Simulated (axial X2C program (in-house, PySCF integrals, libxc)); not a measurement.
# RhLi in a model world with the speed of light multiplied by 1.5: from the state search to constants

Aim: find the lowest determinant of RhLi, scan the bond at several levels and fit the constants, once spin-free and once with spin–orbit coupling.

Program: an in-house X2C program for linear molecules on PySCF integrals. Level of theory: all-electron X2C, Rh dyall-v3z, Li dyall-v3z. These are calculated values, not measurements.

### Step 1. The job

task.json reads:

```json
{
 "zs": [
  45,
  3
 ],
 "q": 0,
 "bas": [
  "dyall-v3z",
  "dyall-v3z"
 ],
 "levels": [
  "PBE0",
  "HF",
  "LDA",
  "PBE50"
 ],
 "cc": false,
 "r0": 2.58,
 "npts": 10,
 "nst": 2,
 "ntry": 6,
 "opt": {
  "cfac": 1.5
 }
}
```

Keys: zs atomic numbers; q charge; bas basis sets; levels methods (HF also brings MP2); cc coupled cluster on or off; r0 starting distance in Å; npts points asked for on the curve; nst determinants followed; ntry starts of the search; cfac factor on the speed of light (100 gives the non-relativistic limit).

The run is started by

```
python so2c.py task.json out
```

Spin-free means the one-electron spin-free X2C Hamiltonian; two-component (2c) means X2C with spin–orbit coupling and atomic mean-field two-electron Coulomb and Gaunt terms; the speed of light was multiplied by 1.5, so these are model numbers, not those of the real molecule. Basis: Rh dyall-v3z contracted to [11s12p8d3f2g], Li dyall-v3z contracted to [7s8p2d]; Gaussian nuclei, density fitting. Masses: Rh 102.906 u, Li 7.016 u.

Notation: σ, π±, δ± give the projection m of an orbital's angular momentum (0, ±1, ±2), α and β its spin, Λ and M_S the sums; ω is the projection of a spinor's total angular momentum and Ω the sum. Logs are in hartree.

The results follow Hamiltonian by Hamiltonian and level by level.

### Step 2. Which state to follow

PBE0 moves the distance from 2.580 Å to 2.348 Å and compares determinants there.

Spin-free determinants:

```csv
ΔE (eV),state,open shells
0.00,"M_S = 1, Λ = 2","beyond closed shells: σα, δ+α, δ+β, δ-α"
0.31,"M_S = 0, Λ = 2","beyond closed shells: σβ, δ+α, δ+β, δ-α"
0.37,"M_S = 1, Λ = 1","beyond closed shells: σα, π+α, π+β, π-α"
0.48,"M_S = 1, Λ = 3","beyond closed shells: π+α, π+β, π-α, δ+α, δ+β, δ-α"
0.62,"M_S = 1, Λ = 1","beyond closed shells: π+α, π-α, π-β, δ+α, δ+β, δ-α"
0.64,"M_S = 1, Λ = 0","beyond closed shells: π+α, π-α"
0.72,"M_S = 1, Λ = 0","beyond closed shells: δ+α, δ-α"
```

Two-component determinants:

```tsv
ΔE (eV)	state	open shells
0.00	Ω = 3	excess of +ω over −ω: ω = 1/2, ω = 5/2
0.12	Ω = 1	excess of +ω over −ω: ω = -1/2, ω = 3/2
0.31	Ω = 2	excess of +ω over −ω: ω = -1/2, ω = 5/2
0.42	Ω = 2	excess of +ω over −ω: ω = 1/2, ω = 3/2
0.45	Ω = 4	excess of +ω over −ω: ω = 3/2, ω = 5/2
0.61	Ω = 1	excess of +ω over −ω: 2 × ω = 1/2
0.78	Ω = 1	excess of +ω over −ω: ω = -3/2, ω = 5/2
```

### Step 3. PBE0, spin-free

State followed: M_S = 1, Λ = 2 (beyond closed shells: σα, δ+α, δ+β, δ-α). The scan is laid around 2.348 Å, a first estimate of the minimum, and this SCF restarts from the orbitals of the search.

Output at 2.348 Å:

```text
spin-free X2C-1e  PBE0
basis functions 167  fitting functions 857  grid points 5084
iter        total energy     max residual
   1      -4736.592351674     2.39e-06
   2      -4736.592351675     1.60e-06
converged
one-electron -6602.43460235  Coulomb 1974.85045817  exact exchange -34.33038322  xc functional -105.10326017  nuclear repulsion 30.42543589
```

Along the bond, energies from the lowest point:

```csv
R (Å),E (eV),μ (D),HOMO (eV),LUMO (eV),iterations
2.043,0.1767,3.30,-4.35,-1.98,15
2.137,0.0760,3.52,-4.34,-1.95,14
2.207,0.0312,3.66,-4.33,-1.93,14
2.278,0.0069,3.79,-4.32,-1.91,14
2.348,0.0000,3.89,-4.31,-1.88,2
2.430,0.0091,4.00,-4.30,-1.85,15
2.512,0.0342,4.08,-4.29,-1.82,14
2.618,0.0846,4.17,-4.28,-1.79,15
2.747,0.1672,4.27,-4.26,-1.78,15
2.935,0.3133,4.38,-4.24,-1.78,15
```

Dipoles are positive if Li is the positive end.

Outer orbitals at the reference distance:

| symmetry | occupied | ε (eV) | atomic character |
| --- | --- | --- | --- |
| δ-α | yes | -6.39 | 100% Rh d |
| δ+α | yes | -6.39 | 100% Rh d |
| σα | yes | -6.10 | 97% Rh d |
| π-α | yes | -5.74 | 97% Rh d, 2% Li p |
| π+α | yes | -5.74 | 97% Rh d, 2% Li p |
| π+β | yes | -5.20 | 96% Rh d, 3% Li p |
| π-β | yes | -5.05 | 96% Rh d, 3% Li p |
| δ+β | yes | -5.00 | 100% Rh d |
| σβ | yes | -4.59 | 57% Rh d, 19% Rh s, 17% Li s |
| σα | yes | -4.31 | 52% Rh s, 36% Li s, 10% Li p |
| σβ | no | -1.88 | 36% Li s, 35% Rh d, 25% Rh s |
| σα | no | -1.29 | 48% Li p, 26% Li s, 20% Rh p |
| δ-β | no | -1.21 | 99% Rh d |
| σβ | no | -0.91 | 54% Li p, 19% Rh p, 12% Rh s |

PBE0 fields in the half plane through the axis: z from -2.4 to 4.5 Å across, distance from the axis 0.15 to 2.25 Å upwards; Rh lies at z = 0 and Li at z = 2.348 Å; the ELF is damped to zero where the density is low.

log10 density (e/bohr³). Ten even steps from ' ' (-4.53 ) to '@' (1.74 ):
```
    ......::::::::::::::::::::::::......        
  ....::::::::------------::::::::::......      
....::::::----------------------::::::......    
..::::------============----------::::::....    
..::::----====++++++========------::::::......  
::::----==++++******++++==========--::::......  
::::--====++**######**++++====++++++--::......  
::::--====++####@@####++++==++**##**==::......  
```

ELF. Ten even steps from '0' (0.00 ) to '9' (1.00 ):
```
000000001112455542100000
000011111123467765210000
000111111123567876420000
001111111123567642211000
001122222223565100000000
001123455543451000000000
001123675763430599000000
001113716163310999800000
```

Re = 2.346 Å, ωe = 343 cm⁻¹, Be = 0.4662 cm⁻¹, De = 1.54 eV, μ = 3.89 D.

### Step 4. HF, spin-free

Output at 2.348 Å:

```text
spin-free X2C-1e  HF
basis functions 167  fitting functions 857  grid points 5084
iter        total energy     max residual
   1      -4734.480241166     3.08e-01
   2      -4734.500641291     8.55e-03
   3      -4734.503165461     7.11e-03
   4      -4734.504925419     6.96e-03
   5      -4734.507062053     7.17e-03
   6      -4734.508914412     7.34e-03
   7      -4734.509681261     7.09e-03
   8      -4734.510023473     6.83e-03
   9      -4734.510138904     6.67e-03
  10      -4734.510098901     6.57e-03
  11      -4734.509837267     6.40e-03
  12      -4734.509318563     6.05e-03
  13      -4734.508626802     5.50e-03
  14      -4734.507080757     4.26e-03
  15      -4734.506090692     3.69e-03
  16      -4734.504221693     3.07e-03
  17      -4734.503099818     2.99e-03
  18      -4734.502377357     2.89e-03
  19      -4734.501864380     2.96e-03
  20      -4734.501866673     2.12e-03
  21      -4734.501545194     2.44e-03
  22      -4734.500899182     3.56e-03
  23      -4734.501650322     1.05e-03
  24      -4734.501826423     8.91e-04
  25      -4734.501849755     1.22e-03
  26      -4734.501930993     1.18e-03
  27      -4734.502256520     1.13e-03
  28      -4734.502393468     9.58e-04
  29      -4734.502483084     1.03e-03
  30      -4734.502575645     1.11e-03
  31      -4734.502658016     1.09e-03
  32      -4734.502214202     1.51e-03
  33      -4734.502182927     9.57e-04
  34      -4734.502173301     9.16e-04
  35      -4734.502118741     9.11e-04
  36      -4734.502068092     9.14e-04
  37      -4734.501758867     1.30e-03
  38      -4734.502021415     9.36e-04
  39      -4734.502061018     8.67e-04
  40      -4734.502084753     8.69e-04
  41      -4734.502034336     8.05e-04
  42      -4734.502357585     1.28e-03
  43      -4734.502247618     9.04e-04
  44      -4734.502150590     1.01e-03
  45      -4734.502244450     9.70e-04
  46      -4734.502319088     9.77e-04
  47      -4734.501850160     1.46e-03
  48      -4734.501709138     1.13e-03
  49      -4734.502012386     9.90e-04
  50      -4734.502309294     1.20e-03
  51      -4734.502366047     9.11e-04
  52      -4734.502334947     1.15e-03
  53      -4734.502128381     1.48e-03
  54      -4734.502065945     1.35e-03
  55      -4734.502139867     1.02e-03
  56      -4734.501985514     1.30e-03
  57      -4734.502186378     8.12e-04
  58      -4734.501597267     1.99e-03
  59      -4734.501678702     1.35e-03
  60      -4734.501956898     9.11e-04
  61      -4734.502002045     8.12e-04
  62      -4734.502038707     8.31e-04
  63      -4734.502010802     8.33e-04
  64      -4734.502200401     9.27e-04
  65      -4734.502233737     9.49e-04
  66      -4734.502190221     8.35e-04
  67      -4734.502211689     9.15e-04
  68      -4734.501955296     1.05e-03
  69      -4734.501459218     2.08e-03
  70      -4734.501563145     1.44e-03
  71      -4734.501717131     9.13e-04
  72      -4734.501875755     8.12e-04
  73      -4734.501922789     8.78e-04
  74      -4734.502094715     9.23e-04
  75      -4734.502217262     9.51e-04
  76      -4734.501885352     1.37e-03
  77      -4734.501472896     2.02e-03
  78      -4734.501572765     1.55e-03
  79      -4734.501549741     1.64e-03
  80      -4734.501924412     1.08e-03
NOT converged
one-electron -6603.54839366  Coulomb 1976.08493357  exact exchange -137.46390022  xc functional 0.00000000  nuclear repulsion 30.42543589
```

No constants are quoted: too few points lie around the minimum for a second fit to confirm the first.

### Step 5. LDA, spin-free

The SCF at the reference distance of 2.348 Å:

```text
spin-free X2C-1e  LDA
basis functions 167  fitting functions 857  grid points 5084
iter        total energy     max residual
   1      -4731.869385775     5.34e-01
   2      -4731.876301900     1.61e-02
   3      -4731.797238568     6.82e-02
   4      -4731.881125517     6.10e-03
   5      -4731.881268009     4.52e-03
   6      -4731.881719349     1.64e-03
   7      -4731.881773556     7.58e-04
   8      -4731.881784469     2.14e-04
   9      -4731.881785199     9.09e-05
  10      -4731.881785416     6.62e-06
  11      -4731.881785417     8.70e-07
converged
one-electron -6601.66785275  Coulomb 1973.98665767  exact exchange 0.00000000  xc functional -134.62602623  nuclear repulsion 30.42543589
```

Re = 2.249 Å, ωe = 414 cm⁻¹, ωexe = 2.7 cm⁻¹, Be = 0.5076 cm⁻¹, De = 2.26 eV, μ = 4.18 D.

### Step 6. PBE50, spin-free

The SCF at the reference distance of 2.348 Å:

```text
spin-free X2C-1e  PBE50
basis functions 167  fitting functions 857  grid points 5084
iter        total energy     max residual
   1      -4736.687440103     1.03e-01
   2      -4736.690001074     6.00e-03
   3      -4736.688630834     1.23e-02
   4      -4736.690838547     9.18e-04
   5      -4736.690911322     9.26e-04
   6      -4736.690971092     8.22e-04
   7      -4736.691060347     5.96e-04
   8      -4736.691128788     5.31e-04
   9      -4736.691249937     5.03e-04
  10      -4736.691608168     3.18e-04
  11      -4736.691687802     2.86e-04
  12      -4736.691781482     4.56e-04
  13      -4736.691768022     2.65e-04
  14      -4736.691787861     2.05e-04
  15      -4736.691791464     5.97e-05
  16      -4736.691791690     2.61e-05
  17      -4736.691791756     1.15e-05
  18      -4736.691791772     5.12e-07
  19      -4736.691791772     1.33e-06
converged
one-electron -6601.76944324  Coulomb 1974.20324247  exact exchange -68.68227852  xc functional -70.86874838  nuclear repulsion 30.42543589
```

No constants are quoted: the points don't follow one smooth fit.

### Step 7. MP2, spin-free

Correlated methods: 10 electrons correlated (frozen shells, counted by type: Rh 4 s, 3 p, 1 d; Li 1 s), 240 virtual spinors in MP2.

MP2: No constants are quoted: the reference is strongly spin-contaminated.

### Step 8. A higher determinant, spin-free

State: M_S = 0, Λ = 2 (beyond closed shells: σβ, δ+α, δ+β, δ-α).

Output at the reference distance:

```text
spin-free X2C-1e  PBE0
basis functions 167  fitting functions 857  grid points 5084
iter        total energy     max residual
   1      -4736.580957110     3.32e-06
   2      -4736.580957110     2.59e-06
converged
one-electron -6603.53309500  Coulomb 1975.98800894  exact exchange -34.33738733  xc functional -105.12391961  nuclear repulsion 30.42543589
```

```csv
R (Å),E above the lowest PBE0 point (eV)
2.043,0.387
2.137,0.315
2.207,0.294
2.278,0.293
2.348,0.310
2.430,0.346
2.512,0.396
2.618,0.475
2.747,0.583
```

Re = 2.243 Å, ωe = 399 cm⁻¹, ωexe = 2.91 cm⁻¹, Be = 0.5101 cm⁻¹, μ = 3.08 D. ⟨S²⟩ = 1.04 against 0.00 for a pure state, so this determinant mixes spins. Te = 0.29 eV.

### Step 9. The spin-free curves together

Energy (eV) of the followed determinant, spin-free, from each level's lowest point:

```csv
R (Å),PBE0,HF,MP2 (spin-contaminated),LDA,PBE50
2.043,0.177,0.835,0.493,0.105,0.234
2.137,0.076,0.582,0.271,0.027,0.144
2.207,0.031,0.432,0.155,0.002,0.104
2.278,0.007,0.312,0.076,0.000,0.070
2.348,0.000,n/a,n/a,0.017,0.032
2.430,0.009,0.133,0.000,0.056,0.006
2.512,0.034,0.074,0.000,0.111,0.000
2.618,0.085,0.026,0.032,0.199,0.016
2.747,0.167,0.000,0.104,0.324,0.064
2.935,0.313,0.005,0.247,0.524,0.170
```

(Continued in part 2 of 2.)

Run times: 13 timed runs behind this (inputs of 2 atoms) needed 4.5 to 57 s of wall time each (median 11 s), on one thread of Arm Neoverse N1. The hosts were shared with other jobs.
